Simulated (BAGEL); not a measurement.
**AlSiH5SO (SMILES O[SiH]([AlH2])S): HF/cc-pVDZ (density fitting with qzvpp-jkfit)**

Aim: the vertical singlet–triplet gap of AlSiH5SO at HF/cc-pVDZ (density fitting with qzvpp-jkfit), from 2 runs. 

The results are computed with BAGEL 1.2.2.

2 further runs of the same task are left out: 2 that didn't finish.

## (1) The system as given

AlSiH5SO: 9 atoms, total charge 0, spin state singlet. SMILES: `O[SiH]([AlH2])S`. The coordinates come from a PBE0-D4/def2-TZVP relaxation. This is one conformer, not always the lowest.

Bond lengths: O1–Si2 1.648 Å, Si2–Al3 2.399 Å, Si2–S4 2.325 Å, O1–H5 0.959 Å, Si2–H6 1.485 Å, Al3–H7 1.583 Å, Al3–H8 1.588 Å, S4–H9 1.345 Å. Some angles: O1–Si2–Al3 129.3°, O1–Si2–S4 110.0°, Al3–Si2–S4 63.7°, O1–Si2–H6 105.2°, Al3–Si2–H6 125.5°, S4–Si2–H6 99.2°, Si2–O1–H5 116.0°, Si2–Al3–H7 117.6°, Si2–Al3–H8 115.8°, Si2–S4–H9 93.3°.

## (2) A single-point energy at HF/cc-pVDZ (density fitting with qzvpp-jkfit)

calc.json reads:

```json
{ "bagel": [

{
  "title": "molecule",
  "basis": "cc-pvdz.json",
  "df_basis": "qzvpp-jkfit",
  "angstrom": "true",
  "geometry": [
    { "atom": "O", "xyz": [      -1.475600,      -1.269400,       1.021900 ] },
    { "atom": "Si", "xyz": [      -1.055800,      -0.073100,      -0.030800 ] },
    { "atom": "Al", "xyz": [       0.910000,       1.301600,      -0.062400 ] },
    { "atom": "S", "xyz": [       0.680600,      -0.789900,      -1.400300 ] },
    { "atom": "H", "xyz": [      -1.019800,      -1.266100,       1.865700 ] },
    { "atom": "H", "xyz": [      -2.149400,      -0.036300,      -1.034900 ] },
    { "atom": "H", "xyz": [       0.913000,       2.556400,      -1.026800 ] },
    { "atom": "H", "xyz": [       1.991000,       0.986700,       1.057000 ] },
    { "atom": "H", "xyz": [       1.294300,      -1.456200,      -0.406600 ] }
  ]
},

{ "title": "hf" },

{ "title": "print", "file": "orbitals.molden", "orbitals": "true" }

]}
```

The basis set cc-pVDZ is read from a file made from the Basis Set Exchange's data (not shown).

The run is started by

```console
$ BAGEL_NUM_THREADS=1 BAGEL calc.json > calc.out
```

The log of the run:

```text
* using 1 threads per process

  ===============================================================
  ===============================================================

  *** Geometry ***

  { "atom" : "O", "xyz" : [     -2.788480,     -2.398818,      1.931111 ] },
  { "atom" : "Si", "xyz" : [     -1.995173,     -0.138139,     -0.058204 ] },
  { "atom" : "Al", "xyz" : [      1.719651,      2.459668,     -0.117919 ] },
  { "atom" : "S", "xyz" : [      1.286148,     -1.492695,     -2.646183 ] },
  { "atom" : "H", "xyz" : [     -1.927143,     -2.392582,      3.525662 ] },
  { "atom" : "H", "xyz" : [     -4.061777,     -0.068597,     -1.955678 ] },
  { "atom" : "H", "xyz" : [      1.725320,      4.830896,     -1.940371 ] },
  { "atom" : "H", "xyz" : [      3.762445,      1.864593,      1.997441 ] },
  { "atom" : "H", "xyz" : [      2.445873,     -2.751819,     -0.768363 ] },

  Number of auxiliary basis functions:      551

  Since a DF basis is specified, we compute 2- and 3-index integrals:
    o Being stored without compression. Storage requirement is 0.038 GB

  Number of basis functions:       93
  Number of electrons      :       56

    * METHOD: MOLECULE                             0.34

  *** RHF ***

  === Nuclear Repulsion ===
   264.4731937594

      * DIIS with orbital gradients will be used.

  === RHF iteration (cc-pvdz.json) ===
      0      -1005.98875034          0.01385227           0.13
      1      -1006.12047921          0.01017795           0.12
      2      -1006.20181074          0.00137901           0.12
      3      -1006.20432968          0.00034508           0.12
      4      -1006.20445261          0.00009489           0.12
      5      -1006.20446630          0.00002420           0.12
      6      -1006.20446758          0.00000677           0.12
      7      -1006.20446769          0.00000254           0.13
      8      -1006.20446771          0.00000107           0.12
      9      -1006.20446771          0.00000032           0.12
     10      -1006.20446771          0.00000009           0.13
     11      -1006.20446771          0.00000003           0.12
     12      -1006.20446771          0.00000001           0.13
     13      -1006.20446771          0.00000000           0.13
    * SCF iteration converged.

    * Permanent dipole moment:
           (    0.040140,     0.178822,    -0.730450) a.u.

    * METHOD: HF                                   2.00

    * METHOD: PRINT                                0.02

  ===============================================================
```

Wall time 2.5 s (1 thread of Arm Neoverse V1, shared host); peak memory 0.15 GiB.

## (3) The triplet, same level

calc.json reads:

```json
{ "bagel" : [

{
  "title" : "molecule",
  "basis" : "cc-pvdz.json",
  "df_basis" : "qzvpp-jkfit",
  "angstrom" : true,
  "geometry" : [
    { "atom" : "O", "xyz" : [   -1.475600,   -1.269400,    1.021900 ] },
    { "atom" : "Si", "xyz" : [   -1.055800,   -0.073100,   -0.030800 ] },
    { "atom" : "Al", "xyz" : [    0.910000,    1.301600,   -0.062400 ] },
    { "atom" : "S", "xyz" : [    0.680600,   -0.789900,   -1.400300 ] },
    { "atom" : "H", "xyz" : [   -1.019800,   -1.266100,    1.865700 ] },
    { "atom" : "H", "xyz" : [   -2.149400,   -0.036300,   -1.034900 ] },
    { "atom" : "H", "xyz" : [    0.913000,    2.556400,   -1.026800 ] },
    { "atom" : "H", "xyz" : [    1.991000,    0.986700,    1.057000 ] },
    { "atom" : "H", "xyz" : [    1.294300,   -1.456200,   -0.406600 ] }
  ]
},
{ "title" : "uhf", "charge" : 0, "nopen" : 2 },
{ "title" : "print", "file" : "orbitals.molden", "orbitals" : true }

]}
```

The basis set cc-pVDZ is read from a file made from the Basis Set Exchange's data (not shown).

The run is started by

```console
$ BAGEL_NUM_THREADS=1 BAGEL calc.json > calc.out
```

The log of the run:

```text
* using 1 threads per process

  ===============================================================
  ===============================================================

  *** Geometry ***

  { "atom" : "O", "xyz" : [     -2.788480,     -2.398818,      1.931111 ] },
  { "atom" : "Si", "xyz" : [     -1.995173,     -0.138139,     -0.058204 ] },
  { "atom" : "Al", "xyz" : [      1.719651,      2.459668,     -0.117919 ] },
  { "atom" : "S", "xyz" : [      1.286148,     -1.492695,     -2.646183 ] },
  { "atom" : "H", "xyz" : [     -1.927143,     -2.392582,      3.525662 ] },
  { "atom" : "H", "xyz" : [     -4.061777,     -0.068597,     -1.955678 ] },
  { "atom" : "H", "xyz" : [      1.725320,      4.830896,     -1.940371 ] },
  { "atom" : "H", "xyz" : [      3.762445,      1.864593,      1.997441 ] },
  { "atom" : "H", "xyz" : [      2.445873,     -2.751819,     -0.768363 ] },

  Number of auxiliary basis functions:      551

  Since a DF basis is specified, we compute 2- and 3-index integrals:
    o Being stored without compression. Storage requirement is 0.038 GB

  Number of basis functions:       93
  Number of electrons      :       56

    * METHOD: MOLECULE                             0.35

  *** Open-shell HF ***

  === Nuclear Repulsion ===
   264.4731937594

      * DIIS with orbital gradients will be used.

  === UHF iteration (cc-pvdz.json) ===
      0      -1005.75090968          0.02811450           0.27
      1      -1005.88042311          0.02550652           0.27
      2      -1005.95425411          0.01705270           0.25
      3      -1006.03267462          0.00199358           0.26
      4      -1006.03693454          0.00088594           0.27
      5      -1006.03840077          0.00046944           0.27
      6      -1006.03908178          0.00027210           0.27
      7      -1006.03941360          0.00020396           0.26
      8      -1006.03972663          0.00016259           0.26
      9      -1006.03998411          0.00013148           0.26
     10      -1006.04014317          0.00011721           0.26
     11      -1006.04026294          0.00010680           0.27
     12      -1006.04037134          0.00009717           0.27
     13      -1006.04049447          0.00008287           0.26
     14      -1006.04060733          0.00006824           0.26
     15      -1006.04070772          0.00005303           0.26
     16      -1006.04074825          0.00003536           0.26
     17      -1006.04077499          0.00002705           0.26
     18      -1006.04077923          0.00001848           0.26
     19      -1006.04078310          0.00001472           0.26
     20      -1006.04078465          0.00001183           0.26
     21      -1006.04078675          0.00000832           0.26
     22      -1006.04078878          0.00000492           0.26
     23      -1006.04078917          0.00000312           0.26
     24      -1006.04078933          0.00000213           0.25
     25      -1006.04078936          0.00000105           0.25
     26      -1006.04078937          0.00000080           0.26
     27      -1006.04078937          0.00000070           0.26
     28      -1006.04078937          0.00000056           0.26
     29      -1006.04078938          0.00000035           0.26
     30      -1006.04078938          0.00000017           0.25
     31      -1006.04078938          0.00000009           0.25
     32      -1006.04078938          0.00000005           0.25
     33      -1006.04078938          0.00000003           0.26
     34      -1006.04078938          0.00000002           0.26
     35      -1006.04078938          0.00000001           0.26
     36      -1006.04078938          0.00000001           0.26
    * SCF iteration converged.

    * S^2 (UHF) is 2.0123

    * Permanent dipole moment:
           (   -0.182105,     0.106128,    -0.678086) a.u.

    * METHOD: UHF                                  9.95

    * METHOD: PRINT                                0.02

  ===============================================================
```

Run time: 10 s. Hardware: 1 thread of Arm Neoverse V1, shared host; peak memory 0.15 GiB.

## (4) Summary of results

Level: HF/cc-pVDZ (density fitting with qzvpp-jkfit).

| quantity | value |
| --- | --- |
| singlet: total energy | -1006.20447 Eh |
| singlet: dipole moment | 1.91 D |
| singlet: HOMO energy | -9.21 eV |
| singlet: LUMO energy | 2.44 eV |
| singlet: HOMO–LUMO gap | 11.65 eV |
| triplet: total energy | -1006.04079 Eh |
| triplet: dipole moment | 1.80 D |
| triplet: ⟨S²⟩ | 2.012 |
| vertical energy of the triplet above the singlet | 4.454 eV |

In words: At this shape the triplet lies 4.45 eV (103 kcal/mol) above the singlet.
